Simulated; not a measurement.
# CH7FOSi2: vertical spin-state energies from a Python script

Which spin state of CH7FOSi2 lies lowest at this geometry? The task is vertical spin-state energies, for CH7FOSi2. SMILES: C[Si](O)(F)[SiH3].

All numbers are computed with an electronic-structure code, driven from Python. Level of theory: r2SCAN/6-31G*.

## 1. Starting point

Bond lengths: C1–Si2 1.804 Å, Si2–O3 1.648 Å, Si2–F4 1.632 Å, Si2–Si5 2.341 Å, C1–H6 1.140 Å, C1–H7 1.124 Å, C1–H8 1.039 Å, O3–H9 1.015 Å, Si5–H10 1.456 Å, Si5–H11 1.481 Å, Si5–H12 1.519 Å. Angles (14 of 19 angles, heavy atoms first): C1–Si2–O3 111.0°, C1–Si2–F4 111.3°, C1–Si2–Si5 107.9°, O3–Si2–F4 105.4°, O3–Si2–Si5 112.7°, F4–Si2–Si5 108.5°, Si2–C1–H6 112.1°, Si2–C1–H7 110.2°, Si2–C1–H8 114.6°, Si2–O3–H9 116.8°, Si2–Si5–H10 109.8°, Si2–Si5–H11 109.1°, Si2–Si5–H12 110.3°, H6–C1–H7 102.2°.

The script holds or builds the structure itself.

## 2. The code

spin.py reads:

```python
# -*- coding: utf-8 -*-
"""Vertical spin-state energies of CH7FOSi2."""

import dft
from ase import Atoms

BASIS = "6-31G*"
FUNCTIONAL = "r2scan"

atoms = Atoms(["C", "Si", "O", "F", "Si", "H", "H", "H", "H", "H", "H", "H"], positions=[
    (-1.6321, 0.087, -0.1332),
    (0.0299, 0.3576, 0.5134),
    (0.1877, -0.2819, 2.0241),
    (0.3493, 1.9495, 0.6806),
    (1.5526, -0.5499, -1.0161),
    (-1.8005, 0.6278, -1.1226),
    (-2.393, 0.5736, 0.5359),
    (-1.8878, -0.9113, -0.2666),
    (-0.001, 0.3382, 2.8056),
    (1.3923, 0.0921, -2.3134),
    (1.304, -2.004, -1.1416),
    (2.9757, -0.3339, -0.5321),
])
system = dft.Crystal.molecule_from_ase(atoms)

calculation = (
    system.calculation()
    .basis(gaussian=BASIS)
    .functional(FUNCTIONAL)
)
found = {}
for unpaired in [0, 2, 4]:
    summary = calculation.spin("collinear", total=unpaired).run().report
    s = unpaired / 2
    found[unpaired] = summary["free_energy_ev"]
    print(f"2S+1 = {unpaired + 1}: E = {found[unpaired]:.5f} eV, <S^2> = {abs(summary['mean_field']['state']['spin_squared']):.3f} (pure state {s * (s + 1):.2f})")
lowest = min(found, key=found.get)
for unpaired, e in found.items():
    print(f"multiplicity {unpaired + 1}: {23.060548 * (e - found[lowest]):.1f} kcal/mol above the lowest")
```

## 3. The calls as engine input

The engine receives this input (first run):

```yaml
crystal:
  periodic: [false, false, false]
  atoms:
    - { symbol: C, position_ang: [-1.6321, 0.087, -0.1332] }
    - { symbol: Si, position_ang: [0.0299, 0.3576, 0.5134] }
    - { symbol: O, position_ang: [0.1877, -0.2819, 2.0241] }
    - { symbol: F, position_ang: [0.3493, 1.9495, 0.6806] }
    - { symbol: Si, position_ang: [1.5526, -0.5499, -1.0161] }
    - { symbol: H, position_ang: [-1.8005, 0.6278, -1.1226] }
    - { symbol: H, position_ang: [-2.393, 0.5736, 0.5359] }
    - { symbol: H, position_ang: [-1.8878, -0.9113, -0.2666] }
    - { symbol: H, position_ang: [-0.001, 0.3382, 2.8056] }
    - { symbol: H, position_ang: [1.3923, 0.0921, -2.3134] }
    - { symbol: H, position_ang: [1.304, -2.004, -1.1416] }
    - { symbol: H, position_ang: [2.9757, -0.3339, -0.5321] }
basis:
  gaussian:
    orbitals: "6-31G*"
hamiltonian:
  xc: r2scan
magnetization:
  spin_polarized: true
  initial_magnetization: 0.0
```

## 4. Running it

Run with:

```bash
$ python spin.py
```

Standard output:

```text
2S+1 = 1: E = -21667.63997 eV, <S^2> = 0.000 (pure state 0.00)
2S+1 = 3: E = -21661.75244 eV, <S^2> = 2.005 (pure state 2.00)
2S+1 = 5: E = -21654.21476 eV, <S^2> = 6.009 (pure state 6.00)
multiplicity 1: 0.0 kcal/mol above the lowest
multiplicity 3: 135.8 kcal/mol above the lowest
multiplicity 5: 309.6 kcal/mol above the lowest
```

Wall time 2.6 min (1 thread of Arm Neoverse V1, shared host); peak memory 0.37 GiB.

## 5. What changed from run to run

The engine's inputs for the other runs:

Run 2, against run 1:

```diff
@@ -23 +23 @@
-  initial_magnetization: 0.0
+  initial_magnetization: 2.0
```

Run 3, against run 1:

```diff
@@ -23 +23 @@
-  initial_magnetization: 0.0
+  initial_magnetization: 4.0
```

## 6. Run by run

One row for each of the 3 runs:

```csv
run,2S+1,energy from run 1 (eV),<S²>,SCF cycles,CPU time (s)
1,1,0.0000,0.00,15,15
2,3,5.8875,2.00,51,34
3,5,13.4252,6.01,131,110
```

## 7. What came out

```
        quantity             value
   runs compared                 3
          lowest  run 1 (2S+1 = 1)
next above it by          5.888 eV
```

**Reading.** In order: multiplicity 1 (+0.00 eV), multiplicity 3 (+5.89 eV) and multiplicity 5 (+13.43 eV), all at the one geometry. The geometry is a force-field or estimated start, not a minimum of this method, and the basis set is short of its limit. All parts are taken at fixed geometry, without zero-point energy.
